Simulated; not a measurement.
**Ta⁴⁺ in [Xe] 4f14 6p1: an all-electron calculation**

Wanted: eigenvalues, radial structure and energy terms of the tantalum ion Ta4+.

Method: scalar-relativistic Kohn-Sham, AM05, spin-polarised, spherical densities, finite nucleus; open shells are filled with parallel spins first. Code: a radial shooting solver on a logarithmic mesh, Libxc functionals.

### Step 1. What is computed

| Item | Value |
| --- | --- |
| element | tantalum (Z = 73) |
| charge | +4 |
| electrons | 69 |
| configuration | [Xe] 4f14 6p1 |
| nuclear rms radius | 5.3507 fm |

Outer shells as boxes (Hund's rule):

Ta⁴⁺
```
[Xe] core
4f [↑↓][↑↓][↑↓][↑↓][↑↓][↑↓][↑↓]
6p [↑ ][  ][  ]
```

In the logs a row gives level, spin channel, occupation and eigenvalue; Etot, Ekin, Encl (electron-nucleus), Eh (Hartree) and Exc are energies, all in hartree; err is the last residual, it the number of iterations.

### Step 2. The calculation

Input:

```text
Z 73
configuration [Xe] 4f14 6p1 6s0 5d0
relativity scalar-relativistic
functional am05,am05
spin polarised
nucleus finite rms 5.3507 fm
c 137.035999084
```

What it wrote:

```text
1s      1   1.0000       -2474.72728376
2s      1   1.0000        -426.72142524
2p      1   3.0000        -374.36867557
3s      1   1.0000         -99.08372197
3p      1   3.0000         -83.50688057
3d      1   5.0000         -65.28832882
4s      1   1.0000         -21.56969065
4p      1   3.0000         -16.45702378
4d      1   5.0000          -9.90678304
4f      1   7.0000          -2.65698299
5s      1   1.0000          -4.40897328
5p      1   3.0000          -3.13690793
6p      1   1.0000          -1.14694507
6s      1   0.0000          -1.45626008
5d      1   0.0000          -1.65263554
1s      2   1.0000       -2474.72658499
2s      2   1.0000        -426.72101975
2p      2   3.0000        -374.36808397
3s      2   1.0000         -99.08328585
3p      2   3.0000         -83.50638656
3d      2   5.0000         -65.28784304
4s      2   1.0000         -21.56894603
4p      2   3.0000         -16.45620069
4d      2   5.0000          -9.90575260
4f      2   7.0000          -2.65534442
5s      2   1.0000          -4.40541998
5p      2   3.0000          -3.13238519
6p      2   0.0000          -1.09816978
6s      2   0.0000          -1.41193164
5d      2   0.0000          -1.63775683
Etot -15589.930430566012
Ekin 17120.0656566619
Encl -38386.070879342544
Eh 5980.850628283839
Exc -304.77583616920623
err 1.388078288088898e-08
it 15
```

### Step 3. Orbitals and density

Radial moments (bohr):

| level | occupation | energy (eV) | <r> | outermost maximum (interpolated) | 90 % within | nodes |
| --- | --- | --- | --- | --- | --- | --- |
| 1s up | 1 | -67341 | 0.01868 | 0.0117 | 0.0340 | 0 |
| 1s down | 1 | -67341 | 0.01868 | 0.0117 | 0.0340 | 0 |
| 2s up | 1 | -11611.7 | 0.07900 | 0.0669 | 0.122 | 1 |
| 2s down | 1 | -11611.7 | 0.07900 | 0.0669 | 0.122 | 1 |
| 2p up | 3 | -10187.1 | 0.07059 | 0.0548 | 0.115 | 0 |
| 2p down | 3 | -10187.1 | 0.07059 | 0.0548 | 0.115 | 0 |
| 3s up | 1 | -2696.2 | 0.2050 | 0.189 | 0.301 | 2 |
| 3s down | 1 | -2696.2 | 0.2050 | 0.189 | 0.301 | 2 |
| 3p up | 3 | -2272.3 | 0.2050 | 0.187 | 0.307 | 1 |
| 3p down | 3 | -2272.3 | 0.2050 | 0.187 | 0.307 | 1 |
| 3d up | 5 | -1776.6 | 0.1857 | 0.152 | 0.288 | 0 |
| 3d down | 5 | -1776.6 | 0.1857 | 0.152 | 0.288 | 0 |
| 4s up | 1 | -586.94 | 0.4591 | 0.429 | 0.659 | 3 |
| 4s down | 1 | -586.92 | 0.4591 | 0.429 | 0.659 | 3 |
| 4p up | 3 | -447.82 | 0.4880 | 0.450 | 0.710 | 2 |
| 4p down | 3 | -447.80 | 0.4880 | 0.450 | 0.710 | 2 |
| 4d up | 5 | -269.58 | 0.5234 | 0.462 | 0.786 | 1 |
| 4d down | 5 | -269.55 | 0.5233 | 0.462 | 0.786 | 1 |
| 5s up | 1 | -119.97 | 1.085 | 0.985 | 1.55 | 4 |
| 5s down | 1 | -119.88 | 1.085 | 0.985 | 1.55 | 4 |
| 5p up | 3 | -85.360 | 1.250 | 1.11 | 1.81 | 3 |
| 5p down | 3 | -85.237 | 1.248 | 1.11 | 1.80 | 3 |
| 4f up | 7 | -72.300 | 0.6327 | 0.441 | 1.06 | 0 |
| 4f down | 7 | -72.256 | 0.6323 | 0.441 | 1.06 | 0 |
| 5d up | 0 | -44.971 | 1.695 | 1.43 | 2.54 | 2 |
| 5d down | 0 | -44.566 | 1.673 | 1.42 | 2.49 | 2 |
| 6s up | 0 | -39.627 | 2.498 | 2.34 | 3.52 | 5 |
| 6s down | 0 | -38.421 | 2.481 | 2.30 | 3.51 | 5 |
| 6p up | 1 | -31.210 | 2.908 | 2.75 | 4.08 | 4 |

Radial density 4πr²ρ:

| r (bohr) | 4πr²ρ (e/bohr) |
| --- | --- |
| 0.000799 | 5.083 |
| 0.00125 | 10.17 |
| 0.00197 | 19.79 |
| 0.00309 | 35.86 |
| 0.00487 | 59.70 |
| 0.00762 | 85.36 |
| 0.0120 | 99.46 |
| 0.0188 | 92.53 |
| 0.0297 | 92.38 |
| 0.0465 | 125.6 |
| 0.0733 | 123.1 |
| 0.115 | 104.8 |
| 0.181 | 116.9 |
| 0.283 | 62.61 |
| 0.444 | 73.00 |
| 0.700 | 34.27 |
| 1.10 | 14.42 |
| 1.73 | 3.295 |
| 2.71 | 0.6181 |
| 4.27 | 0.1252 |

Radial Coulomb (F) and exchange (G) integrals, eV:

| integral | shells | value |
| --- | --- | --- |
| F0 | 6p, 6p | 8.400 |
| F2 | 6p, 6p | 4.655 |
| F0 | 6p, 4f | 11.081 |
| F2 | 6p, 4f | 1.597 |
| G2 | 6p, 4f | 0.430 |
| G4 | 6p, 4f | 0.396 |
| F0 | 6p, 5p | 10.403 |
| F2 | 6p, 5p | 2.969 |
| G0 | 6p, 5p | 0.594 |
| G2 | 6p, 5p | 0.824 |

X-ray form factor f at sin θ/λ (1/Å): 0.05: 68.36, 0.15: 64.11, 0.25: 58.10, 0.4: 48.63, 0.6: 38.17, 1: 25.01, 1.5: 17.20.

### Step 4. Results

| quantity | value |
| --- | --- |
| total energy | -15589.9304 hartree |
| exchange-correlation share of it | 1.95 % |
| −T/E | 1.0981 |
| highest occupied level | 6p up, -31.210 eV |
| most extended occupied level | 6p up, <r> = 2.91 bohr |
| radius at density 0.001 e/bohr³ | 3.95 bohr |
| maxima of the radial density | 4 |

**Reading.** 6 principal shells are occupied and 4 maxima appear in the radial density; where shells overlap, one shows as a shoulder or not at all. −T/E is 1.098: with relativity the kinetic term as defined here no longer equals −E. This is not the tabulated ground configuration, so its levels and sizes aren't those of the ground state, and no measured value stands beside it.

Cost: the run behind this took 0.38 s on one thread (processor not recorded).
